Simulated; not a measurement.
# Sn2GeO3: further runs on a relaxed guess

Aim: for this structure of Sn2GeO3, compute bands, density of states and charges and get the carriers' masses.

Method: DFT PBE, scalar-relativistic, plane waves, PAW.

**1. Starting point**

Symmetry: Pmn2_1, No. 31, orthorhombic system. The conventional cell has a = 3.532 Å, b = 14.871 Å, c = 4.134 Å, α = 90.00°, β = 90.00°, γ = 90.00°. Around Sn (site symmetry m) lie 4 O at 2.20 to 2.31 Å. Around Sn (site symmetry m) lie 4 O at 2.18 to 2.41 Å. Ge (site symmetry m) is surrounded by 3 O at 1.94 to 2.09 Å. O (site symmetry m) has 1 Ge at 1.94 Å and 2 Sn at 2.18 Å as nearest neighbours. Around O (site symmetry m) lie 4 Sn at 2.20 to 2.31 Å. O (site symmetry m) is surrounded by 2 Ge at 2.09 Å and 2 Sn at 2.24 to 2.41 Å.

Structure file:

```cif
data_structure
_symmetry_space_group_name_H-M 'P 1'
_symmetry_Int_Tables_number 1
_cell_length_a 3.5324
_cell_length_b 14.8706
_cell_length_c 4.1342
_cell_angle_alpha 90.000
_cell_angle_beta 90.000
_cell_angle_gamma 90.000
_cell_volume 217.17
loop_
_atom_site_label
_atom_site_type_symbol
_atom_site_fract_x
_atom_site_fract_y
_atom_site_fract_z
_atom_site_occupancy
Sn1 Sn 0.00000 0.92153 0.47703 1
Sn2 Sn 0.00000 0.59370 0.51835 1
Sn3 Sn 0.50000 0.07847 0.97703 1
Sn4 Sn 0.50000 0.40630 0.01835 1
Ge1 Ge 0.00000 0.26082 0.55823 1
Ge2 Ge 0.50000 0.73918 0.05823 1
O1 O 0.00000 0.32124 0.97288 1
O2 O 0.00000 0.99002 0.97822 1
O3 O 0.00000 0.66565 0.99527 1
O4 O 0.50000 0.33435 0.49527 1
O5 O 0.50000 0.00998 0.47822 1
O6 O 0.50000 0.67876 0.47288 1
```

The cell was relaxed beforehand at this level, from a generated guess; it is a trial structure. At a tolerance of 0.02 Å it has space group Pmn2_1 (No. 31); it has 18.10 Å³/atom, an uncorrected energy of -1.18 eV/atom over the elements.

**2. Electronic structure at the relaxed geometry**

input.yaml reads:

```yaml
crystal:
  lattice:
    - [3.5324194733, 0.0, 0.0]
    - [0.0, 14.8705671194, 0.0]
    - [0.0, 0.0, 4.134216684]
  atoms:
    - { symbol: Sn, position: [0.0, 0.9215270394, 0.4770273673] }
    - { symbol: Sn, position: [0.0, 0.5937046528, 0.5183549713] }
    - { symbol: Sn, position: [0.5, 0.0784729606, 0.9770273673] }
    - { symbol: Sn, position: [0.5, 0.4062953472, 0.0183549713] }
    - { symbol: Ge, position: [0.0, 0.260821685, 0.5582310163] }
    - { symbol: Ge, position: [0.5, 0.739178315, 0.0582310163] }
    - { symbol: O, position: [0.0, 0.3212447107, 0.9728798955] }
    - { symbol: O, position: [0.0, 0.9900164655, 0.9782204255] }
    - { symbol: O, position: [0.0, 0.6656469383, 0.995274408] }
    - { symbol: O, position: [0.5, 0.3343530617, 0.495274408] }
    - { symbol: O, position: [0.5, 0.0099835345, 0.4782204255] }
    - { symbol: O, position: [0.5, 0.6787552893, 0.4728798955] }
basis:
  ecutwfc: 420
kpoints:
  mp_grid: { grid: [8, 2, 8] }
  band_path:
    path:
      - [[0.0, 0.0, 0.0], [0.5, 0.0, 0.0], [0.5, 0.5, 0.0], [0.0, 0.5, 0.0], [0.0, 0.0, 0.0], [0.0, 0.0, 0.5], [0.5, 0.0, 0.5], [0.5, 0.5, 0.5], [0.0, 0.5, 0.5], [0.0, 0.0, 0.5]]
      - [[0.5, 0.0, 0.0], [0.5, 0.0, 0.5]]
      - [[0.0, 0.5, 0.0], [0.0, 0.5, 0.5]]
      - [[0.5, 0.5, 0.0], [0.5, 0.5, 0.5]]
    npoints: 10
hamiltonian:
  xc: pbe
scf:
  occupations: { method: gaussian, width: 0.02 }
  n_extra_bands: 30
output:
  forces: true
  stress: true
  eigenvalues: true
  populations: true
  dos: { projected: true, de: 0.02, nscf_kmesh: { grid: [12, 3, 12] } }
  bader: false
```

Command:

```bash
dft run input.yaml --threads 1 --pin off --max-ram 2560MiB --backend cpu --events-out ev --progress --plain --runs-dir out
```

Log:

```text
Warning: RAYON_NUM_THREADS=1 ignored (pool sized by the plan → 1); use --threads N
scf.n_extra_bands = 30 over 60 filled bands (N_el = 120.0): the run solves 90 bands
Engine: dft, x86_64-unknown-linux-gnu
Pseudopotentials: kind: paw
Pseudopotential: Sn, paw, valence charge 14, recommended cutoff 420 eV (normal), Sn.paw
Pseudopotential: Ge, paw, valence charge 14, recommended cutoff 420 eV (normal), Ge.paw
Pseudopotential: O, paw, valence charge 6, recommended cutoff 420 eV (normal), O.paw
Functional definition: PBE
  parameter kappa = 0.804
  parameter beta = 0.06672455060314922
  exchange = pbe_x(kappa = kappa, mu = beta*pi^2/3)
  correlation = pbe_c(beta = beta)
Crystal: 12 atoms, lattice volume = 217.167 Å³
Basis set: ecut = 420 eV, 4199 PW (Γ), exchange–correlation on 48×200×60 points (8 copies of the dense FFT grid, shifted against one another)
Bands: 90, of which v1, the nominal top of the filled ones, is band 60 counted from 1 (59 counted from 0)
Symmetry: 4 space group operations
Space group: Pmn21 (ITA 31), of the structure as read, at distance tolerance 6.0e-5 Å
k-points: 50 of 128 (time reversal used)
Non-local potential: Sn, projectors of the file, l = 0: 2, l = 1: 2, l = 2: 2, l = 3: 2
Non-local potential: Ge, projectors of the file, l = 0: 2, l = 1: 2, l = 2: 3, l = 3: 1
Non-local potential: O, projectors of the file, l = 0: 2, l = 1: 2, l = 2: 1
PAW form: soft (Blöchl's): semilocal exchange-correlation on the pseudo side does not see the compensation charge
PAW one-centre angular grid: Sn, 590 points (default); XC on 64 Gauss nodes
PAW one-centre angular grid: Ge, 590 points (default); XC on 64 Gauss nodes
PAW one-centre angular grid: O, 110 points (default); XC on 64 Gauss nodes
Initial density: superposition of atomic densities (neutral atoms: chi_scale 0, normalization atom), corrected by the library's trained network
Initial wavefunctions: pseudopotential atomic-orbital guess
Functional: x = pbe(κ = 0.804, μ = 0.2195149727645171), c = pbe(β = 0.06672455060314922)
SCF iter   1: F=—  HF=-36090.804401 eV  |F-HF|=—  |Δ(HF+E_count)|=         —  Δρ=2.11e-3  dr2=4.50e-2  ethr=1.77e-3  ⟨swp⟩=6.0  Hψ=19616  notcnv=0  defer=442
preconditioner: auto → Resta (q_TF=auto, 2.471 Å⁻¹)  ε∞=2.6  [insulator: Δε(μ)=0.947 eV  Ē_g=21.850 eV  σ=0.020 eV  W_gap=1.00  n_scr=58 (ndim 8)  ℏωp=27.6 eV  f_vac=0.045  D(μ)=0.00/eV (n_scr^D=0)  ε∞_Penn≈2.6]
SCF iter   2: F=—  HF=-36090.797297 eV  |F-HF|=—  |Δ(HF+E_count)|=   7.10e-3  Δρ=1.42e-3  dr2=3.15e-3  ethr=3.75e-5  ⟨swp⟩=2.7  Hψ=7580  notcnv=0  defer=1179
SCF iter   3: F=—  HF=-36090.797732 eV  |F-HF|=—  |Δ(HF+E_count)|=   4.35e-4  Δρ=7.44e-4  dr2=8.63e-4  ethr=2.63e-6  ⟨swp⟩=2.5  Hψ=6381  notcnv=0  defer=1179
SCF iter   4: F=—  HF=-36090.798057 eV  |F-HF|=—  |Δ(HF+E_count)|=   3.25e-4  Δρ=4.10e-4  dr2=3.14e-4  ethr=7.19e-7  ⟨swp⟩=2.0  Hψ=4642  notcnv=0  defer=1179
SCF iter   5: F=—  HF=-36090.798164 eV  |F-HF|=—  |Δ(HF+E_count)|=   1.07e-4  Δρ=1.11e-4  dr2=2.51e-5  ethr=2.62e-7  ⟨swp⟩=2.0  Hψ=4399  notcnv=0  defer=1179
SCF iter   6: F=—  HF=-36090.798138 eV  |F-HF|=—  |Δ(HF+E_count)|=   2.54e-5  Δρ=5.03e-5  dr2=4.97e-6  ethr=2.09e-8  ⟨swp⟩=2.4  Hψ=5461  notcnv=0  defer=1179
SCF iter   7: F=—  HF=-36090.798140 eV  |F-HF|=—  |Δ(HF+E_count)|=   1.64e-6  Δρ=1.67e-5  dr2=4.84e-7  ethr=4.14e-9  ⟨swp⟩=2.0  Hψ=4785  notcnv=0  defer=1179
SCF iter   8: F=-36090.798140 eV  HF=-36090.798140 eV  |F-HF|=4.29e-8  |Δ(HF+E_count)|=   4.15e-7  Δρ=5.38e-6  dr2=4.72e-8  ethr=8.33e-11  ⟨swp⟩=14.0  Hψ=25218  notcnv=0
SCF 1 converged in 8 iterations: F = -36090.798140 eV  dr2 = 4.72e-8
NSCF: frozen V_eff on 124 k-points
NSCF: frozen V_eff on 98 k-points
SCF converged after 8 iterations
Free energy (F): -36090.798140 eV
Harris-Foulkes:  -36090.798140 eV  (|F-HF|=4.29e-8)
Internal energy: -36090.798140 eV  (E = F + TS)
E sigma→0 (E₀):  -36090.798140 eV
Fermi energy:    8.462914 eV
--- Per-component energies (eV) ---
  E_band       = -805.474418
  E_kinetic    = 2011.824238
  E_local      = -11792.283876  (includes V_loc(G=0)·N_el)
  E_nonlocal   = 990.564742
  E_hartree    = 5651.621669
  E_xc         = -2121.916194
  E_vxc        = -1074.538035  (∫ρ·V_xc dr)
  E_paw        = -21524.495052  (= ΣΔE_a)
  E_vpaw       = -2244.300623  (= ΣTr[D̂ρ^β])
  E_aug_tail   = 0.015012  (compensation charges beyond the density's cutoff)
  E_ewald      = -9306.128679
  E_smearing   = -0.000000  (= −TS)
  E_closure    = 0.000000  (closes the sum)
  Σ components = -36090.798140   (vs F -36090.798140, Δ=0.00e0)
--- Forces (eV/Å), atoms counted from 1 ---
  atom   1  Sn     0.00000000    -0.00025193     0.00073092
  atom   2  Sn     0.00000000    -0.00161574    -0.00019238
  atom   3  Sn     0.00000000     0.00025193     0.00073092
  atom   4  Sn     0.00000000     0.00161574    -0.00019238
  atom   5  Ge    -0.00000000    -0.00338566    -0.00700200
  atom   6  Ge    -0.00000000     0.00338566    -0.00700200
  atom   7  O     -0.00000000     0.00203044     0.00057627
  atom   8  O      0.00000000     0.00048944    -0.00078573
  atom   9  O      0.00000000     0.00030015     0.00667659
  atom  10  O      0.00000000    -0.00030015     0.00667659
  atom  11  O      0.00000000    -0.00048944    -0.00078573
  atom  12  O     -0.00000000    -0.00203044     0.00057627
  max |Σ_I F_I| component: 7.35e-6 eV/Å
--- Stress (GPa, compression-positive) ---
       -0.038485       0.000000       0.000000
        0.000000       0.011215       0.000000
        0.000000       0.000000       0.049185
  P = ⅓ Tr σ = 0.0073 GPa (0.073 kbar)
--- Band table (eV; the first three rows and the last of 50) ---
  k-point 0: bands = ["-16.5752", "-16.5752", "-16.5324", "-16.5324", "-16.5176", "-16.5176", "-16.4425", "-16.4425", "-16.4367", "-16.4367", "-13.4684", "-13.4453", "-13.4371", "-13.1714", "-13.1705", "-13.1543", "-13.1393", "-13.1337", "-13.1323", "-13.1275", "-13.1203", "-13.1054", "-13.0586", "-13.0548", "-13.0489", "-13.0224", "-13.0164", "-12.9908", "-12.9752", "-12.9637", "-11.7552", "-11.7453", "-11.4531", "-9.4102", "-9.4101", "-9.0726", "-0.7174", "-0.5194", "0.3911", "1.8273", "2.0573", "2.0648", "2.1129", "2.5870", "2.6106", "3.1456", "3.5604", "3.6640", "4.5314", "4.6855", "4.9900", "5.0620", "5.0643", "5.4096", "5.5120", "5.6020", "5.6318", "6.9405", "7.1801", "7.7965", "9.5681", "9.8542", "10.5232", "10.9705", "11.2692", "11.9331", "12.1562", "12.2954", "12.8496", "12.9562", "12.9859", "13.1370", "14.4154", "14.5497", "14.9810", "14.9990", "15.1450", "16.1292", "16.1931", "16.2954", "16.4688", "16.7715", "17.2178", "17.5986", "18.4768", "20.1615", "20.5429", "20.6476", "21.0514", "21.1126"]
  k-point 1: bands = ["-16.5736", "-16.5736", "-16.5325", "-16.5325", "-16.5184", "-16.5183", "-16.4425", "-16.4425", "-16.4368", "-16.4368", "-13.4571", "-13.4418", "-13.4343", "-13.1717", "-13.1713", "-13.1709", "-13.1521", "-13.1394", "-13.1335", "-13.1325", "-13.1162", "-13.1020", "-13.0586", "-13.0566", "-13.0510", "-13.0175", "-13.0142", "-12.9935", "-12.9906", "-12.9682", "-11.6702", "-11.6605", "-11.3560", "-9.5004", "-9.5000", "-9.1640", "-0.6661", "-0.4847", "0.3572", "1.8023", "2.1042", "2.1502", "2.2925", "2.6600", "2.6822", "3.1119", "3.2220", "3.2722", "4.4378", "4.8034", "4.9012", "4.9577", "4.9596", "5.3114", "5.5300", "5.6481", "5.6982", "7.0267", "7.2335", "7.6998", "9.7406", "9.8809", "10.5101", "10.5756", "10.9815", "11.7108", "12.8867", "12.9587", "12.9965", "13.0078", "13.0474", "13.0827", "14.4572", "14.5903", "14.6819", "14.7370", "15.6702", "16.1001", "16.1911", "16.3239", "16.6747", "16.9824", "17.5752", "17.8458", "18.9268", "20.2069", "20.5871", "20.8726", "21.0869", "21.1127"]
  k-point 2: bands = ["-16.5697", "-16.5697", "-16.5328", "-16.5328", "-16.5203", "-16.5203", "-16.4427", "-16.4427", "-16.4370", "-16.4370", "-13.4334", "-13.4279", "-13.4249", "-13.2037", "-13.1892", "-13.1732", "-13.1728", "-13.1668", "-13.1393", "-13.1333", "-13.1091", "-13.0980", "-13.0604", "-13.0578", "-13.0561", "-13.0307", "-13.0089", "-13.0047", "-12.9909", "-12.9675", "-11.4355", "-11.4263", "-11.0900", "-9.7520", "-9.7502", "-9.4235", "-0.4994", "-0.3595", "0.3514", "1.6093", "2.1259", "2.1569", "2.5328", "2.6842", "2.7669", "2.8682", "2.8864", "3.4427", "4.2743", "4.6758", "4.6765", "4.6929", "4.7772", "5.0380", "5.3265", "5.7945", "5.8315", "7.0704", "7.1455", "7.2981", "9.8243", "9.8469", "10.5258", "10.7707", "11.6299", "11.6545", "12.5115", "13.1697", "13.2718", "13.3611", "13.6381", "13.9510", "14.2445", "14.3629", "14.5648", "14.6994", "15.8185", "15.8682", "16.5608", "16.8528", "17.2582", "17.7673", "18.3208", "18.4257", "19.5951", "20.2073", "20.3957", "20.6693", "20.8483", "20.9432"]
  k-point 49: bands = ["-16.5624", "-16.5624", "-16.5262", "-16.5262", "-16.5217", "-16.5217", "-16.4611", "-16.4611", "-16.4305", "-16.4305", "-13.4641", "-13.4641", "-13.4073", "-13.4073", "-13.2323", "-13.2323", "-13.1942", "-13.1942", "-13.1511", "-13.1511", "-13.0783", "-13.0783", "-13.0708", "-13.0708", "-13.0305", "-13.0305", "-12.9721", "-12.9721", "-12.9506", "-12.9506", "-10.2769", "-10.2769", "-10.1745", "-10.1745", "-9.8252", "-9.8252", "-1.2345", "-1.2345", "-0.4031", "-0.4031", "-0.1901", "-0.1901", "2.9834", "2.9834", "3.3099", "3.3099", "3.4241", "3.4241", "5.6337", "5.6337", "5.6933", "5.6933", "5.8391", "5.8391", "5.9308", "5.9308", "6.2462", "6.2462", "6.6011", "6.6011", "9.1636", "9.1636", "9.3925", "9.3925", "11.0202", "11.0202", "12.0603", "12.0603", "13.0874", "13.0874", "13.3075", "13.3075", "14.0101", "14.0101", "14.2904", "14.2904", "14.7154", "14.7154", "16.2930", "16.2930", "16.9142", "16.9142", "17.8085", "17.8085", "18.9752", "18.9752", "19.1248", "19.1248", "20.6563", "20.6563"]
--- Löwdin populations: 12 sites ---
  site symbol       q [e]
     0     Sn     13.1490
     1     Sn     13.1719
     2     Sn     13.1490
     3     Sn     13.1719
     4     Ge     13.3113
     5     Ge     13.3113
     6      O      6.7167
     7      O      6.7575
     8      O      6.6992
     9      O      6.6992
    10      O      6.7575
    11      O      6.7167
  spilling = 0.003240 (of n_electrons = 120.000000)
```

Wall time 7.1 min (1 thread of Intel Xeon at 2.70GHz, shared host); peak memory 1.6 GiB.

By site:

| atom | Löwdin electrons |
| --- | --- |
| Sn1 | 13.15 |
| Sn2 | 13.17 |
| Sn3 | 13.15 |
| Sn4 | 13.17 |
| Ge5 | 13.31 |
| Ge6 | 13.31 |
| O7 | 6.72 |
| O8 | 6.76 |
| O9 | 6.70 |
| O10 | 6.70 |
| O11 | 6.76 |
| O12 | 6.72 |

The Löwdin counts miss 0.39 of the 120 electrons, which the atomic orbitals do not span, so they are no charges.

bands.tsv at the labelled points (eV, zero at the valence-band top; the bands nearest the gap):

```
point  band 57  band 58  band 59  band 60  band 61  band 62  band 63  band 64
    Γ    -2.39    -1.08    -0.84    -0.23     1.54     1.83     2.50     2.95
    X    -1.50    -1.50    -1.31    -1.31     2.40     2.40     2.66     2.66
    S    -1.64    -1.64    -1.27    -1.27     2.39     2.39     2.67     2.67
    Y    -2.25    -1.59    -0.47    -0.29     1.66     1.77     2.41     2.85
    Γ    -2.39    -1.08    -0.84    -0.23     1.54     1.83     2.50     2.95
    Z    -1.72    -1.72    -1.38    -1.38     2.49     2.49     2.86     2.86
    U    -1.80    -1.80    -1.39    -1.39     0.92     0.92     1.92     1.92
    R    -1.78    -1.78    -1.42    -1.42     1.14     1.14     1.37     1.37
    T    -1.89    -1.89    -1.28    -1.28     2.40     2.40     3.04     3.04
    Z    -1.72    -1.72    -1.38    -1.38     2.49     2.49     2.86     2.86
    X    -1.50    -1.50    -1.31    -1.31     2.40     2.40     2.66     2.66
    U    -1.80    -1.80    -1.39    -1.39     0.92     0.92     1.92     1.92
    Y    -2.25    -1.59    -0.47    -0.29     1.66     1.77     2.41     2.85
    T    -1.89    -1.89    -1.28    -1.28     2.40     2.40     3.04     3.04
    S    -1.64    -1.64    -1.27    -1.27     2.39     2.39     2.67     2.67
    R    -1.78    -1.78    -1.42    -1.42     1.14     1.14     1.37     1.37
```

Highest filled and lowest empty level along the path:

```
distance (1/Å)  highest filled (eV)  lowest empty (eV)
          0.00                -0.23               1.54
          0.36                 0.00               2.56
          0.71                -0.90               2.16
          0.93                -1.30               2.40
          1.02                -1.28               2.39
          1.10                -1.27               2.39
          1.46                -0.36               2.17
          1.81                -0.22               1.94
          2.03                -0.28               1.64
          2.12                -0.24               1.57
          2.20                -0.23               1.54
          2.51                -0.53               1.80
          2.81                -1.22               2.22
          3.14                -1.39               2.57
          3.49                -1.48               2.07
          3.85                -1.39               0.92
          3.94                -1.40               0.97
          4.02                -1.42               1.10
          4.24                -1.45               1.42
          4.60                -1.40               2.69
          4.95                -1.28               2.40
          5.04                -1.31               2.43
          5.12                -1.36               2.48
          5.24                -1.32               2.38
          5.54                -1.52               1.88
          5.85                -1.42               0.98
          6.07                -0.34               1.76
          6.38                -0.86               1.62
          6.68                -1.28               2.40
          6.91                -1.39               2.18
          7.21                -1.54               1.45
```

States per cell in windows of 1 eV, from dos.tsv and pdos.tsv (zero at the valence-band top):

```csv
from,to,total,Sn 5s,Sn 5p,Ge 4p,O 2p
-8,-7,3.88,1.68,0.08,0.04,1.82
-7,-6,2.84,0.88,0.20,0.11,1.21
-6,-5,6.79,0.41,0.95,0.62,4.45
-5,-4,6.90,0.18,0.85,0.45,5.16
-4,-3,6.82,0.10,0.68,0.31,5.50
-3,-2,8.31,0.42,0.80,0.52,6.08
-2,-1,5.81,1.25,1.15,0.45,2.40
-1,0,1.95,0.49,0.28,0.11,0.83
0,1,0.00,0.00,0.00,0.00,0.00
1,2,1.50,0.07,0.69,0.34,0.15
2,3,6.41,0.39,2.74,1.32,0.98
3,4,4.99,0.48,1.96,1.10,0.87
4,5,5.05,0.15,2.20,1.31,0.70
5,6,6.77,0.11,3.43,1.44,0.84
```

Below -8 eV lie 77 or so more states.

(Part 1 of 2 ends here.)
